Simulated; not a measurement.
# C6H4F2 (1,2-difluorobenzene): PBE/6-31G(d) (spherical functions)

Aim: the vertical ionisation energy of C6H4F2 (1,2-difluorobenzene) at PBE/6-31G* (spherical functions), from 2 runs. 

The results are computed with an electronic-structure code.

44 further runs of the same task are left out: 44 set aside as unsound or not needed. Runs told in other sessions of the task aren't counted.

## Step 1: The system as given

C6H4F2: 12 atoms, total charge 0, spin state singlet. As SMILES, `Fc1ccccc1F`. Geometry: relaxed at PBE0-D4/def2-TZVP.

Bond lengths: F1–C2 1.332 Å, C2–C3 1.379 Å, C3–C4 1.388 Å, C4–C5 1.386 Å, C5–C6 1.388 Å, C2–C7 1.387 Å, C6–C7 1.379 Å, C7–F8 1.332 Å, C3–H9 1.083 Å, C4–H10 1.083 Å, C5–H11 1.083 Å, C6–H12 1.083 Å. Some angles: F1–C2–C3 120.4°, F1–C2–C7 119.2°, C3–C2–C7 120.4°, C2–C3–C4 119.4°, C3–C4–C5 120.2°, C4–C5–C6 120.2°, C5–C6–C7 119.4°, C2–C7–C6 120.4°, C2–C7–F8 119.2°, C6–C7–F8 120.4°.

## Step 2: The energy at PBE/6-31G(d) (spherical functions)

molecule.yaml reads:

```yaml
crystal:
  periodic: [false, false, false]
  atoms:
    - {symbol: F, position_ang: [0.529800, -1.275780, 2.289700]}
    - {symbol: C, position_ang: [0.281210, -0.624590, 1.154620]}
    - {symbol: C, position_ang: [0.959140, 0.538320, 0.853380]}
    - {symbol: C, position_ang: [0.682690, 1.198640, -0.335280]}
    - {symbol: C, position_ang: [-0.266080, 0.692850, -1.210110]}
    - {symbol: C, position_ang: [-0.945740, -0.477280, -0.903200]}
    - {symbol: C, position_ang: [-0.667800, -1.130620, 0.279420]}
    - {symbol: F, position_ang: [-1.307580, -2.255390, 0.595380]}
    - {symbol: H, position_ang: [1.695040, 0.909930, 1.555870]}
    - {symbol: H, position_ang: [1.213360, 2.111870, -0.574460]}
    - {symbol: H, position_ang: [-0.482110, 1.207920, -2.137930]}
    - {symbol: H, position_ang: [-1.691930, -0.895860, -1.567390]}
basis:
  gaussian:
    orbitals: 6-31G_st_-spherical.json
accuracy: high
hamiltonian:
  xc: pbe
output: {orbitals: {seedname: orbitals}}
```

The basis set 6-31G* is read from a file made from the Basis Set Exchange's data (not shown).

The run is started by

```bash
$ dft run molecule.yaml --threads 1 --pin off --max-ram 3480MiB --events-out events.jsonl --progress --plain --runs-dir runs
```

The program printed:

```text
Warning: RAYON_NUM_THREADS=1 ignored (pool sized by the plan → 1); use --threads N
Functional definition: PBE
  name "PBE"
  parameter kappa = 0.804
  parameter beta = 0.06672455060314922
  exchange = pbe_x(kappa = kappa, mu = beta*pi^2/3)
  correlation = pbe_c(beta = beta)
2911 factors; integrals over basis functions are off by at most 7.6e-9 eV
mean field evaluation 1: about -11698.4503 eV, gradient 5.7e1 eV
mean field evaluation 2: about -11686.0868 eV, gradient 8.8e1 eV
mean field evaluation 4: about -11706.7912 eV, gradient 6.5e0 eV
mean field evaluation 8: about -11706.8864 eV, gradient 1.9e-1 eV
mean field evaluation 16: about -11706.8865 eV, gradient 2.2e-5 eV
mean field -11706.88651065 eV, -430.2201440535 hartree, gradient 1.2e-8 eV, S^2 0.000000; 0 other end points of the search recorded, 0 dependent functions left out
reference -11706.88651289 eV, -430.2201441360 hartree; 29, 29 occupied and 91, 91 virtual orbitals, 2911 factors
Total energy: -11706.88651289 eV, -430.2201441360 hartree
```

It took 7.8 s on 1 thread of Intel Xeon 6975P-C (Granite Rapids), shared host; peak memory 0.42 GiB.

## Step 3: The doublet cation

molecule.yaml, as its differences from that of step 2:

```diff
@@ -16,7 +16,7 @@
 basis:
-  gaussian:
-    orbitals: 6-31G_st_-spherical.json
+  gaussian: {orbitals: 6-31G_st_-spherical.json}
+total_charge: 1
+magnetization: {spin_polarized: true, initial_magnetization: 1}
+hamiltonian: {xc: pbe}
 accuracy: high
-hamiltonian:
-  xc: pbe
 output: {orbitals: {seedname: orbitals}}
```

The basis set 6-31G* is read from a file made from the Basis Set Exchange's data (not shown).

The run is started by

```bash
$ dft run molecule.yaml --threads 1 --pin off --max-ram 3480MiB --events-out events.jsonl --progress --plain --runs-dir runs
```

The program printed, shortened:

```text
Warning: RAYON_NUM_THREADS=1 ignored (pool sized by the plan → 1); use --threads N
[... 6 set-up lines as earlier in the session ...]
2910 factors; integrals over basis functions are off by at most 7.6e-9 eV
mean field evaluation 1: about -11688.7239 eV, gradient 4.4e1 eV
mean field evaluation 2: about -11681.7384 eV, gradient 5.6e1 eV
mean field evaluation 4: about -11697.8751 eV, gradient 6.6e0 eV
mean field evaluation 8: about -11698.0933 eV, gradient 1.8e-1 eV
mean field evaluation 16: about -11698.0671 eV, gradient 6.1e-4 eV
mean field evaluation 32: about -11697.9005 eV, gradient 7.8e-1 eV
mean field -11698.06714177 eV, -429.8960382254 hartree, gradient 7.9e-8 eV, S^2 0.755438; 3 other end points of the search recorded, 0 dependent functions left out
reference -11698.06714402 eV, -429.8960383082 hartree; 29, 28 occupied and 91, 92 virtual orbitals, 2910 factors
Total energy: -11698.06714402 eV, -429.8960383082 hartree
```

It took 15 s on 1 thread of Intel Xeon 6975P-C (Granite Rapids), shared host; peak memory 0.51 GiB.

## Step 4: Outcome

Level: PBE/6-31G* (spherical functions).

```
                                          quantity          value
                      singlet C6H4F2: total energy  -430.22014 Eh
                       singlet C6H4F2: HOMO energy       -5.75 eV
                       singlet C6H4F2: LUMO energy       -0.97 eV
                     singlet C6H4F2: HOMO–LUMO gap        4.78 eV
                      doublet cation: total energy  -429.89604 Eh
doublet cation: HOMO energy (highest over α and β)      -12.33 eV
 doublet cation: LUMO energy (lowest over α and β)      -11.89 eV
                              doublet cation: ⟨S²⟩          0.755
vertical ionisation energy (to the doublet cation)       8.819 eV
```

In words: Removing an electron at fixed nuclei costs 8.82 eV (851 kJ/mol). The negative HOMO energy of the first species, 5.75 eV, lies 3.07 eV below that difference.
